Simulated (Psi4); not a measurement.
# SnCl4 (tin tetrachloride) at PBE0/def2-SVP (core potential)

Aim: the vertical singlet–triplet gap of SnCl4 (tin tetrachloride) at PBE0/def2-SVP (core potential), from 2 runs. 

The results are computed with Psi4 1.11.

22 further runs of the same task are left out: 19 that didn't finish, 3 set aside as unsound or not needed.

## (1) Starting point

SnCl4: 5 atoms, total charge 0, spin state singlet. As SMILES, `[Cl][Sn]([Cl])([Cl])[Cl]`. The coordinates come from a PBE0-D4/def2-TZVP relaxation.

Bond lengths: Cl1–Sn2 2.287 Å, Sn2–Cl3 2.287 Å, Sn2–Cl4 2.287 Å, Sn2–Cl5 2.287 Å. Angles: Cl1–Sn2–Cl3 109.5°, Cl1–Sn2–Cl4 109.5°, Cl1–Sn2–Cl5 109.5°, Cl3–Sn2–Cl4 109.5°, Cl3–Sn2–Cl5 109.5°, Cl4–Sn2–Cl5 109.5°.

## (2) Energy and gradient at PBE0/def2-SVP (core potential)

The input, input.json:

```json
{
 "schema_name": "qcschema_input",
 "schema_version": 1,
 "molecule": {
  "schema_name": "qcschema_molecule",
  "schema_version": 2,
  "symbols": ["Cl", "Sn", "Cl", "Cl", "Cl"],
  "geometry": [-2.07231146, -0.30556871, 3.78122859, -1.89e-05, 0.0, -5.669e-05, 3.58828755, -2.40705755, 0.12481641, -2.57378808, -1.41383639, -3.17199979, 1.05783089, 4.12644376, -0.73400742],
  "molecular_charge": 0,
  "molecular_multiplicity": 1,
  "fix_symmetry": "c1"
 },
 "driver": "gradient",
 "model": {
  "method": "pbe0",
  "basis": "def2-SVP"
 },
 "keywords": {
  "puream": true,
  "e_convergence": 1e-09,
  "d_convergence": 1e-08,
  "scf_type": "pk",
  "dft_radial_points": 99,
  "dft_spherical_points": 590,
  "scf_properties": ["MULLIKEN_CHARGES", "LOWDIN_CHARGES", "QUADRUPOLE"]
 }
}
```

Run with:

```
psi4 --qcschema input.json -n 1 --memory 2200MB
```

stdout:

```text
[...]
    !!!  WARNING: ECP capability is in beta. Please check occupations closely.  !!!
[...]
  Running in c1 symmetry.
[...]
  Nuclear repulsion =  591.733399093361641
[...]
  Multiplicity = 1
[...]
  Nalpha       = 45
  Nbeta        = 45
[...]
    Number of basis functions: 98
[...]
   @RKS iter   1: -2054.03973840732851   -1.07327e+00   3.53678e-03 ADIIS/DIIS
[...]
   @RKS iter   9: -2054.09380393529591   -1.18234e-11   9.24779e-09 DIIS
[...]
    Orbital Energies [Eh]
    ---------------------
    Doubly Occupied:
       1A   -101.706181     2A   -101.706111     3A   -101.706106
       4A   -101.706102     5A     -9.557396     6A     -9.557361
       7A     -9.557355     8A     -9.557351     9A     -7.297142
      10A     -7.297129    11A     -7.297124    12A     -7.297119
      13A     -7.289564    14A     -7.289562    15A     -7.289558
      16A     -7.289545    17A     -7.289544    18A     -7.289540
      19A     -7.289537    20A     -7.289535    21A     -5.250359
      22A     -3.583748    23A     -3.583748    24A     -3.583748
      25A     -1.153873    26A     -1.153871    27A     -1.153870
      28A     -1.146434    29A     -1.146434    30A     -0.885652
      31A     -0.850798    32A     -0.850790    33A     -0.850786
      34A     -0.556803    35A     -0.434740    36A     -0.434735
[...]
  @RKS Final Energy: -2054.09380393529591
   => Energetics <=
    Nuclear Repulsion Energy =            591.7333990933616406
    One-Electron Energy =               -4096.9629707001495262
    Two-Electron Energy =                1549.8890301891706258
    DFT Exchange-Correlation Energy =     -98.7532625176785643
    Empirical Dispersion Energy =           0.0000000000000000
    VV10 Nonlocal Energy =                  0.0000000000000000
    Total Energy =                      -2054.0938039352959095
[...]
 Multipole Moments:
 ------------------------------------------------------------------------------------
     Multipole            Electronic (a.u.)      Nuclear  (a.u.)        Total (a.u.)
 ------------------------------------------------------------------------------------
 L = 1.  Multiply by 2.5417464519 to convert [e a0] to [Debye]
 Dipole X            :         -0.0005132            0.0004616           -0.0000515
 Dipole Y            :          0.0000921           -0.0000923           -0.0000001
 Dipole Z            :         -0.0014572            0.0012923           -0.0001649
 Magnitude           :                                                    0.0001728
 L = 2.  Multiply by 1.3450342976 to convert [e a0^2] to [Debye ang]
 Quadrupole XX       :       -479.5248741          423.5324512          -55.9924228
 Quadrupole XY       :         -0.0001236            0.0002350            0.0001114
[...]
  Mulliken Charges: (a.u.)
   Center  Symbol    Alpha    Beta     Spin     Total
       1    CL     8.60752  8.60752  0.00000 -0.21505
       2    SN    10.56993 10.56993  0.00000  0.86013
       3    CL     8.60752  8.60752  0.00000 -0.21504
       4    CL     8.60751  8.60751  0.00000 -0.21501
       5    CL     8.60752  8.60752  0.00000 -0.21503
   Total alpha = 45.00000, Total beta = 45.00000, Total charge = -0.00000
  Lowdin Charges: (a.u.)
   Center  Symbol    Alpha    Beta     Spin     Total
       1    CL     8.51087  8.51087  0.00000 -0.02175
[...]
  -Total Gradient:
     Atom            X                  Y                   Z
    ------   -----------------  -----------------  -----------------
       1        0.004872693060     0.000718949299    -0.008899311976
       2       -0.000007855180     0.000001428750    -0.000028344541
       3       -0.008452386085     0.005658140459    -0.000282953105
       4        0.006074536842     0.003338811854     0.007482005208
       5       -0.002483265687    -0.009723374262     0.001733216755
[...]
```

The result, in JSON:

```text
{
 "driver": "gradient",
 "model": {
  "method": "pbe0",
  "basis": "def2-SVP"
 },
 "success": true,
 "return_result": [0.004872693059672806, 0.000718949298548632, -0.008899311975865326, -7.855179861279194e-06, 1.4287497726696923e-06, -2.834454135295398e-05, -0.0084523860852731, 0.005658140458864827, -0.0002829531050172092, 0.006074536841795167, 0.003338811853902418, 0.007482005208469242, -0.0024832656874048883, -0.009723374262013917, 0.0017332167548731146],
 "properties": {
  "calcinfo_nbasis": 98,
  "calcinfo_nmo": 98,
  "calcinfo_nalpha": 45,
  "calcinfo_nbeta": 45,
  "calcinfo_natom": 5,
  "nuclear_repulsion_energy": 591.7333990933616,
  "return_energy": -2054.093803935296,
  "return_gradient": [0.004872693059672806, 0.000718949298548632, -0.008899311975865326, -7.855179861279194e-06, 1.4287497726696923e-06, -2.834454135295398e-05, -0.0084523860852731, 0.005658140458864827, -0.0002829531050172092, 0.006074536841795167, 0.003338811853902418, 0.007482005208469242, -0.0024832656874048883, -0.009723374262013917, 0.0017332167548731146],
  "scf_one_electron_energy": -4096.9629707001495,
  "scf_two_electron_energy": 1549.8890301891706,
  "scf_xc_energy": -98.75326251767856,
  "scf_dipole_moment": [-5.1533505390111145e-05, -1.427607436710332e-07, -0.0001648939336353905],
  "scf_total_energy": -2054.093803935296,
  "scf_total_gradient": [0.004872693059672806, 0.000718949298548632, -0.008899311975865326, -7.855179861279194e-06, 1.4287497726696923e-06, -2.834454135295398e-05, -0.0084523860852731, 0.005658140458864827, -0.0002829531050172092, 0.006074536841795167, 0.003338811853902418, 0.007482005208469242, -0.0024832656874048883, -0.009723374262013917, 0.0017332167548731146],
  "scf_iterations": 9
 }
}
```

It took 13 s on 1 thread of Intel Xeon 6975P-C (Granite Rapids), shared host; peak memory 0.87 GiB.

## (3) The triplet at the same level

The input, calc.py:

```python
import psi4

psi4.set_memory(2200000000)
psi4.set_num_threads(1)
psi4.core.set_output_file('run.log', False)

geom = psi4.geometry("""
0 3
Cl    -2.07231146    -0.30556871     3.78122859
Sn    -0.00001890     0.00000000    -0.00005669
Cl     3.58828755    -2.40705755     0.12481641
Cl    -2.57378808    -1.41383639    -3.17199979
Cl     1.05783089     4.12644376    -0.73400742
units bohr
symmetry c1
""")

psi4.set_options({
    'reference': 'uks',
    'puream': True,
    'e_convergence': 1e-09,
    'd_convergence': 1e-08,
    'scf_type': 'pk',
    'dft_radial_points': 99,
    'dft_spherical_points': 590,
    'maxiter': 100,
})

e_tot = psi4.gradient('pbe0/def2-SVP', molecule=geom)
print('gradient / Eh bohr^-1')
print(e_tot.np.round(6))
```

Run with:

```
python calc.py
```

run.log:

```text
[...]
    !!!  WARNING: ECP capability is in beta. Please check occupations closely.  !!!
[...]
  Running in c1 symmetry.
[...]
  Nuclear repulsion =  591.733399093361641
[...]
  Multiplicity = 3
[...]
  Nalpha       = 46
  Nbeta        = 44
[...]
    Number of basis functions: 98
[...]
   @UKS iter   1: -2053.81977352706690   -8.53301e-01   4.19571e-03 DIIS/ADIIS
[...]
   @UKS iter  46: -2053.91132985807872   -5.91172e-12   3.87382e-09 DIIS
[...]
   @S^2 Observed:                2.004295829E+00
[...]
    Orbital Energies [Eh]
    ---------------------
    Alpha Occupied:
       1A   -101.704578     2A   -101.704513     3A   -101.704503
       4A   -101.704487     5A     -9.557117     6A     -9.557083
       7A     -9.557072     8A     -9.557057     9A     -7.294656
      10A     -7.294646    11A     -7.294634    12A     -7.294620
      13A     -7.294528    14A     -7.294522    15A     -7.294502
      16A     -7.294488    17A     -7.288136    18A     -7.288123
      19A     -7.288113    20A     -7.288096    21A     -5.196925
      22A     -3.529690    23A     -3.529689    24A     -3.529603
      25A     -1.104310    26A     -1.104309    27A     -1.104308
      28A     -1.096144    29A     -1.095886    30A     -0.890367
      31A     -0.858954    32A     -0.858946    33A     -0.858876
      34A     -0.553391    35A     -0.437348    36A     -0.437347
[...]
  @UKS Final Energy: -2053.91132985807872
   => Energetics <=
    Nuclear Repulsion Energy =            591.7333990933616406
    One-Electron Energy =               -4097.9543427377993794
    Two-Electron Energy =                1551.0858199054052875
    DFT Exchange-Correlation Energy =     -98.7762061190464635
    Empirical Dispersion Energy =           0.0000000000000000
    VV10 Nonlocal Energy =                  0.0000000000000000
    Total Energy =                      -2053.9113298580787159
[...]
 Multipole Moments:
 ------------------------------------------------------------------------------------
     Multipole            Electronic (a.u.)      Nuclear  (a.u.)        Total (a.u.)
 ------------------------------------------------------------------------------------
 L = 1.  Multiply by 2.5417464519 to convert [e a0] to [Debye]
 Dipole X            :         -0.0003448            0.0004616            0.0001169
 Dipole Y            :          0.0000476           -0.0000923           -0.0000446
 Dipole Z            :         -0.0010350            0.0012923            0.0002573
 Magnitude           :                                                    0.0002861
[...]
  -Total Gradient:
     Atom            X                  Y                   Z
    ------   -----------------  -----------------  -----------------
       1        0.031833305315     0.006197653052    -0.057640576102
       2        0.000000290998    -0.000000871315    -0.000008496567
       3       -0.055411778777     0.035970218451    -0.003082506683
       4        0.040406482767     0.020542313040     0.048167563783
       5       -0.016823231000    -0.062715830581     0.012569343032
[...]
```

Standard output:

```text
gradient / Eh bohr^-1
[[ 3.1833e-02  6.1980e-03 -5.7641e-02]
 [ 0.0000e+00 -1.0000e-06 -8.0000e-06]
 [-5.5412e-02  3.5970e-02 -3.0830e-03]
 [ 4.0406e-02  2.0542e-02  4.8168e-02]
 [-1.6823e-02 -6.2716e-02  1.2569e-02]]
```

Wall time 40 s (1 thread of Intel Xeon 6975P-C (Granite Rapids), shared host); peak memory 0.87 GiB.

## (4) Summary of results

Level: PBE0/def2-SVP (core potential).

```
                                        quantity           value
                           singlet: total energy  -2054.09380 Eh
                          singlet: dipole moment          0.00 D
                            singlet: HOMO energy        -9.63 eV
                            singlet: LUMO energy        -3.09 eV
                          singlet: HOMO–LUMO gap         6.53 eV
               singlet: largest force on an atom      0.524 eV/Å
                           triplet: total energy  -2053.91133 Eh
                          triplet: dipole moment          0.00 D
     triplet: HOMO energy (highest over α and β)        -4.61 eV
                                   triplet: ⟨S²⟩           2.004
               triplet: largest force on an atom      3.401 eV/Å
vertical energy of the triplet above the singlet        4.965 eV
```

**Reading.** At this shape the triplet lies 4.97 eV (479 kJ/mol) above the singlet. The largest force (singlet) is 0.52 eV/Å: the shape isn't a stationary point for this species at this level. Mulliken charges (singlet) run from -0.22 on Cl1 to +0.86 on Sn2.
